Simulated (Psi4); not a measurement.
# InSiH3ClO (SMILES [SiH3][O][In][Cl]): USVWN5/def2-SVP (core potential)

Aim: the vertical ionisation energy of InSiH3ClO at USVWN5/def2-SVP (core potential), from 2 runs. 

The calculation is run with Psi4 1.11.

### Step 1. The molecule

InSiH3ClO: 7 atoms, total charge 0, spin state doublet. SMILES: `[SiH3][O][In][Cl]`. Geometry: relaxed at PBE0-D4/def2-TZVP. This is one conformer, not always the lowest.

Bond lengths: Si1–O2 1.634 Å, O2–In3 1.993 Å, In3–Cl4 2.351 Å, Si1–H5 1.491 Å, Si1–H6 1.486 Å, Si1–H7 1.491 Å. Angles: Si1–O2–In3 137.3°, O2–In3–Cl4 115.6°, O2–Si1–H5 111.6°, O2–Si1–H6 108.5°, O2–Si1–H7 111.6°, H5–Si1–H6 108.8°, H5–Si1–H7 107.5°, H6–Si1–H7 108.8°.

### Step 2. Energy and gradient at USVWN5/def2-SVP (core potential)

job.inp reads:

```
memory 2.2 GB

molecule {
  0 2
  Si
  O 1 1.634307
  In 2 1.993119 1 137.26934
  Cl 3 2.350865 2 115.56496 1 -179.94052
  H 1 1.491223 2 111.56215 3 -60.19969
  H 1 1.486172 5 108.80765 2 119.72306
  H 1 1.491165 6 108.80649 5 -116.83845
  symmetry c1
  no_reorient
  no_com
}

set {
  basis                def2-SVP
  reference            uks
  puream               true
  e_convergence        1e-09
  d_convergence        1e-08
  scf_type             pk
  dft_radial_points    99
  dft_spherical_points 590
  maxiter              100
}

gradient("scf", dft_functional={"name": "SVWN5", "x_functionals": {"LDA_X": {}}, "c_functionals": {"LDA_C_VWN": {}}})
```

Launch:

```bash
$ psi4 -n 1 job.inp job.out
```

job.out:

```text
Psi4 1.11 release

gradient() will perform analytic gradient computation.

   => Loading Basis Set <=

    Name: DEF2-SVP
    Role: ORBITAL
    Keyword: BASIS

    !!!  WARNING: ECP capability is in beta. Please check occupations closely.  !!!

         ---------------------------------------------------------
                                   SCF
                              UKS Reference
                        1 Threads,   2098 MiB Core
         ---------------------------------------------------------

  ==> Geometry <==

    Molecular point group: c1
    Full point group: C1

    Geometry (in Angstrom), charge = 0, multiplicity = 2:

       Center              X                  Y                   Z               Mass
    ------------   -----------------  -----------------  -----------------  -----------------
         SI           0.000391352564     0.875023937965    -2.871454629891    27.976926534650
         O            0.000391352564     0.875023937965    -1.237147629891    15.994914619570
         IN           0.000391352564    -0.477412617440     0.226901109655   114.903878776000
         CL          -0.001810199641     0.391978228234     2.411099122394    34.968852682000
         H            1.203862393010     0.185780927311    -3.419494375533     1.007825032230
         H           -0.001556626358     2.284044258492    -3.344069859548     1.007825032230
         H           -1.201190310955     0.182538975578    -3.419395447851     1.007825032230

  Running in c1 symmetry.

  Rotational constants: A =      0.27909  B =      0.03272  C =      0.02959 [cm^-1]
  Rotational constants: A =   8366.78013  B =    980.97133  C =    887.00998 [MHz]
  Nuclear repulsion =  283.742764124142354

  Charge       = 0
  Multiplicity = 2
  Electrons    = 63
  Nalpha       = 32
  Nbeta        = 31

  ==> Algorithm <==

  SCF Algorithm Type is PK.
  DIIS enabled.
  MOM disabled.
  Fractional occupation disabled.
  Guess Type is SAD.
  Energy threshold   = 1.00e-09
  Density threshold  = 1.00e-08
  Integral threshold = 1.00e-12

  ==> Primary Basis <==

  Basis Set: DEF2-SVP
    Blend: DEF2-SVP
    Number of shells: 41
    Number of basis functions: 91
    Number of Cartesian functions: 96
    Spherical Harmonics?: true
    Max angular momentum: 2

  Core potential: DEF2-SVP
    Number of shells: 4
    Number of ECP primitives: 18
    Number of ECP core electrons: 28
    Max angular momentum: 3

  ==> DFT Potential <==

   => LibXC <=

    Version 7.1.2

   => Composite Functional: SVWN5 <=

    Slater exchange
    Vosko, Wilk & Nusair (VWN5)

    Deriv               =              1
    GGA                 =          FALSE
    Meta                =          FALSE

    Exchange Hybrid     =          FALSE
    MP2 Hybrid          =          FALSE

   => Exchange Functionals <=

    1.0000         XC_LDA_X

   => Correlation Functionals <=

    1.0000     XC_LDA_C_VWN

   => LibXC Density Thresholds  <==

    XC_LDA_C_VWN:  1.00E-15
    XC_LDA_X:  1.00E-15

   => Molecular Quadrature <=

    Radial Scheme          =       TREUTLER
    Pruning Scheme         =           NONE
    Nuclear Scheme         =       TREUTLER

    Blocking Scheme        =         OCTREE
    BS radius alpha        =              1
    Pruning alpha          =              1
    Radial Points          =             99
    Spherical Points       =            590
    Total Points           =         387732
    Total Blocks           =           2899
    Max Points             =            256
    Max Functions          =             89
    Weights Tolerance      =       1.00E-15

  ==> Integral Setup <==

  Using in-core PK algorithm.
   Calculation information:
      Number of atoms:                   7
      Number of AO shells:              41
      Number of primitives:             86
      Number of atomic orbitals:        96
      Number of basis functions:        91

      Integral cutoff                 1.00e-12
      Number of threads:                 1

  Performing in-core PK
  Using 17526782 doubles for integral storage.
  We computed 288690 shell quartets total.
  Whereas there are 371091 unique shell quartets.

  ==> DiskJK: Disk-Based J/K Matrices <==

    J tasked:                  Yes
    K tasked:                   No
    wK tasked:                  No
    Memory [MiB]:             1392
    Schwarz Cutoff:          1E-12

  Cached 100.0% of DFT collocation blocks in 0.177 [GiB].

  Minimum eigenvalue in the overlap matrix is 1.2551927298E-02.
  Reciprocal condition number of the overlap matrix is 2.8450150095E-03.
    Using symmetric orthogonalization.

  ==> Pre-Iterations <==

  SCF Guess: Superposition of Atomic Densities via on-the-fly atomic UHF (no occupation information).

   -------------------------
    Irrep   Nso     Nmo
   -------------------------
     A         91      91
   -------------------------
    Total      91      91
   -------------------------

  ==> Iterations <==

                        Total Energy        Delta E     RMS |[F,P]|

   @UKS iter SAD: -1012.05633190988624   -1.01206e+03   0.00000e+00
   @UKS iter   1: -1012.77767416901918   -7.21342e-01   9.39084e-03 ADIIS/DIIS
   @UKS iter   2: -1007.36271440675409    5.41496e+00   2.85204e-02 ADIIS/DIIS
   @UKS iter   3: -1013.06478848097947   -5.70207e+00   3.27969e-03 ADIIS/DIIS
   @UKS iter   4: -1013.08496012645094   -2.01716e-02   2.41086e-03 ADIIS/DIIS
   @UKS iter   5: -1013.11374565680978   -2.87855e-02   5.79396e-04 ADIIS/DIIS
   @UKS iter   6: -1013.11474263285595   -9.96976e-04   3.68593e-04 ADIIS/DIIS
   @UKS iter   7: -1013.11541722810216   -6.74595e-04   8.27222e-05 DIIS
   @UKS iter   8: -1013.11545524610665   -3.80180e-05   1.69067e-05 DIIS
   @UKS iter   9: -1013.11545640597672   -1.15987e-06   4.08946e-06 DIIS
   @UKS iter  10: -1013.11545651130928   -1.05333e-07   9.01617e-07 DIIS
   @UKS iter  11: -1013.11545651543270   -4.12342e-09   1.55412e-07 DIIS
   @UKS iter  12: -1013.11545651555411   -1.21418e-10   3.06745e-08 DIIS
   @UKS iter  13: -1013.11545651556048   -6.36646e-12   7.88277e-09 DIIS
  Energy and wave function converged.

  ==> Post-Iterations <==

   Electrons on quadrature grid:
      Nalpha   =   32.0000003631 ; deviation = 3.631e-07
      Nbeta    =   31.0000004474 ; deviation = 4.474e-07
      Ntotal   =   63.0000008105 ; deviation = 8.105e-07

   @Spin Contamination Metric:   1.101292138E-03
   @S^2 Expected:                7.500000000E-01
   @S^2 Observed:                7.511012921E-01
   @S   Expected:                5.000000000E-01
   @S   Observed:                5.000000000E-01

    Orbital Energies [Eh]
    ---------------------

    Alpha Occupied:

       1A   -100.264073     2A    -65.116264     3A    -18.614781
       4A     -9.126166     5A     -6.991253     6A     -6.983095
       7A     -6.982656     8A     -5.035464     9A     -4.494931
      10A     -3.481395    11A     -3.478640    12A     -3.478607
      13A     -2.942204    14A     -2.938225    15A     -2.935569
      16A     -0.870491    17A     -0.752145    18A     -0.716124
      19A     -0.715043    20A     -0.714602    21A     -0.709989
      22A     -0.690139    23A     -0.487130    24A     -0.410248
      25A     -0.349361    26A     -0.339627    27A     -0.338685
      28A     -0.284310    29A     -0.282088    30A     -0.277306
      31A     -0.263183    32A     -0.218617

    Alpha Virtual:

      33A     -0.095715    34A     -0.034905    35A     -0.026135
      36A      0.035624    37A      0.051155    38A      0.053546
      39A      0.070735    40A      0.103213    41A      0.135798
      42A      0.139607    43A      0.187450    44A      0.226861
      45A      0.264000    46A      0.276012    47A      0.277975
      48A      0.293990    49A      0.313382    50A      0.380132
      51A      0.411262    52A      0.415388    53A      0.449285
      54A      0.463562    55A      0.484433    56A      0.529634
      57A      0.542239    58A      0.591723    59A      0.730198
      60A      0.731227    61A      0.745940    62A      0.765353
      63A      0.782943    64A      0.825849    65A      0.848297
      66A      0.851469    67A      0.889144    68A      0.898100
      69A      1.027980    70A      1.061922    71A      1.146624
      72A      1.234525    73A      1.316657    74A      1.337093
      75A      1.459281    76A      1.507520    77A      1.634077
      78A      1.647000    79A      1.675324    80A      1.929136
      81A      2.100474    82A      2.109420    83A      2.552753
      84A      2.568712    85A      2.643572    86A      2.674300
      87A      3.049469    88A     15.672717    89A     15.896348
      90A     16.661762    91A     60.872299

    Beta Occupied:

       1A   -100.262520     2A    -65.116276     3A    -18.609200
       4A     -9.124424     5A     -6.987680     6A     -6.981797
       7A     -6.981189     8A     -5.035466     9A     -4.493216
      10A     -3.481376    11A     -3.478652    12A     -3.478617
      13A     -2.940079    14A     -2.936161    15A     -2.934029
      16A     -0.861041    17A     -0.746267    18A     -0.712506
      19A     -0.710862    20A     -0.710756    21A     -0.705862
      22A     -0.684600    23A     -0.483662    24A     -0.402853
      25A     -0.340229    26A     -0.336048    27A     -0.332491
      28A     -0.280455    29A     -0.276594    30A     -0.271073
      31A     -0.259759

    Beta Virtual:

      32A     -0.196095    33A     -0.082585    34A     -0.026755
      35A     -0.017165    36A      0.042476    37A      0.052584
      38A      0.054451    39A      0.072564    40A      0.109727
      41A      0.141982    42A      0.149203    43A      0.195723
      44A      0.230098    45A      0.270808    46A      0.282028
      47A      0.290225    48A      0.306072    49A      0.321198
      50A      0.388649    51A      0.413950    52A      0.416466
      53A      0.460859    54A      0.466463    55A      0.485354
      56A      0.534462    57A      0.543519    58A      0.597433
      59A      0.734399    60A      0.734676    61A      0.754877
      62A      0.777120    63A      0.792085    64A      0.828998
      65A      0.851770    66A      0.851905    67A      0.893282
      68A      0.902125    69A      1.032822    70A      1.070708
      71A      1.154623    72A      1.239646    73A      1.317464
      74A      1.344060    75A      1.459911    76A      1.511505
      77A      1.635163    78A      1.648318    79A      1.676549
      80A      1.930098    81A      2.100795    82A      2.111253
      83A      2.565045    84A      2.580462    85A      2.648770
      86A      2.687411    87A      3.057161    88A     15.676437
      89A     15.900933    90A     16.664002    91A     60.873703

    Final Occupation by Irrep:
              A
    DOCC [    31 ]
    SOCC [     1 ]
    NA   [    32 ]
    NB   [    31 ]

  @UKS Final Energy: -1013.11545651556048

   => Energetics <=

    Nuclear Repulsion Energy =            283.7427641241423544
    One-Electron Energy =               -2042.4497099952486678
    Two-Electron Energy =                 817.6312354339646618
    DFT Exchange-Correlation Energy =     -72.0397460784189576
    Empirical Dispersion Energy =           0.0000000000000000
    VV10 Nonlocal Energy =                  0.0000000000000000
    Total Energy =                      -1013.1154565155604814

  UHF NO Occupations:
  HONO-2 :   30  A 1.9999231
  HONO-1 :   31  A 1.9996915
  HONO-0 :   32  A 1.0000000
  LUNO+0 :   33  A 0.0003085
  LUNO+1 :   34  A 0.0000769
  LUNO+2 :   35  A 0.0000629
  LUNO+3 :   36  A 0.0000266

Computation Completed

Properties will be evaluated at   0.000000,   0.000000,   0.000000 [a0]

Properties computed using the SCF density matrix

 Multipole Moments:

 ------------------------------------------------------------------------------------
     Multipole            Electronic (a.u.)      Nuclear  (a.u.)        Total (a.u.)
 ------------------------------------------------------------------------------------

 L = 1.  Multiply by 2.5417464519 to convert [e a0] to [Debye]
 Dipole X            :          0.0249320           -0.0242448            0.0006872
 Dipole Y            :        -35.7547248           35.0371394           -0.7175854
 Dipole Z            :         27.1036867          -27.4518571           -0.3481704
 Magnitude           :                                                    0.7975913

 ------------------------------------------------------------------------------------

	total time  =          9 seconds =       0.15 minutes

         ------------------------------------------------------------
                                   SCF GRAD
         ------------------------------------------------------------

  ==> Geometry <==

    Molecular point group: c1
    Full point group: C1

    Geometry (in Angstrom), charge = 0, multiplicity = 2:

       Center              X                  Y                   Z               Mass
    ------------   -----------------  -----------------  -----------------  -----------------
         SI           0.000391352564     0.875023937965    -2.871454629891    27.976926534650
         O            0.000391352564     0.875023937965    -1.237147629891    15.994914619570
         IN           0.000391352564    -0.477412617440     0.226901109655   114.903878776000
         CL          -0.001810199641     0.391978228234     2.411099122394    34.968852682000
         H            1.203862393010     0.185780927311    -3.419494375533     1.007825032230
         H           -0.001556626358     2.284044258492    -3.344069859548     1.007825032230
         H           -1.201190310955     0.182538975578    -3.419395447851     1.007825032230

  Nuclear repulsion =  283.742764124142354

  ==> Basis Set <==

  Basis Set: DEF2-SVP
    Blend: DEF2-SVP
    Number of shells: 41
    Number of basis functions: 91
    Number of Cartesian functions: 96
    Spherical Harmonics?: true
    Max angular momentum: 2

  Core potential: DEF2-SVP
    Number of shells: 4
    Number of ECP primitives: 18
    Number of ECP core electrons: 28
    Max angular momentum: 3

  ==> DirectJKGrad: Integral-Direct SCF Gradients <==

    Gradient:                    1
    J tasked:                  Yes
    K tasked:                   No
    wK tasked:                  No
    Integrals threads:           1
    Schwarz Cutoff:          1E-12

  ==> DFT Potential <==

   => LibXC <=

    Version 7.1.2

   => Composite Functional: SVWN5 <=

    Slater exchange
    Vosko, Wilk & Nusair (VWN5)

    Deriv               =              1
    GGA                 =          FALSE
    Meta                =          FALSE

    Exchange Hybrid     =          FALSE
    MP2 Hybrid          =          FALSE

   => Exchange Functionals <=

    1.0000         XC_LDA_X

   => Correlation Functionals <=

    1.0000     XC_LDA_C_VWN

   => LibXC Density Thresholds  <==

    XC_LDA_C_VWN:  1.00E-15
    XC_LDA_X:  1.00E-15

   => Molecular Quadrature <=

    Radial Scheme          =       TREUTLER
    Pruning Scheme         =           NONE
    Nuclear Scheme         =       TREUTLER

    Blocking Scheme        =         OCTREE
    BS radius alpha        =              1
    Pruning alpha          =              1
    Radial Points          =             99
    Spherical Points       =            590
    Total Points           =         387732
    Total Blocks           =           2899
    Max Points             =            256
    Max Functions          =             89
    Weights Tolerance      =       1.00E-15

  -Total Gradient:
     Atom            X                  Y                   Z
    ------   -----------------  -----------------  -----------------
       1       -0.000019285333     0.003062511439     0.008318875747
       2        0.000001570945    -0.006516126404    -0.011389839259
       3       -0.000003754442     0.006557461302    -0.001851298850
       4        0.000002982657    -0.001493606630    -0.003478000709
       5       -0.005479924192     0.002563707721     0.003219935613
       6        0.000008384763    -0.006837555075     0.001933382182
       7        0.005490146414     0.002589264922     0.003230779905

	total time  =          5 seconds =       0.08 minutes

    Psi4 run time: 0:00:13.81
```

Run time: 15 s. Hardware: 1 thread of Intel Xeon 6975P-C (Granite Rapids), shared host; peak memory 0.55 GiB.

[end of part 1 of 2]
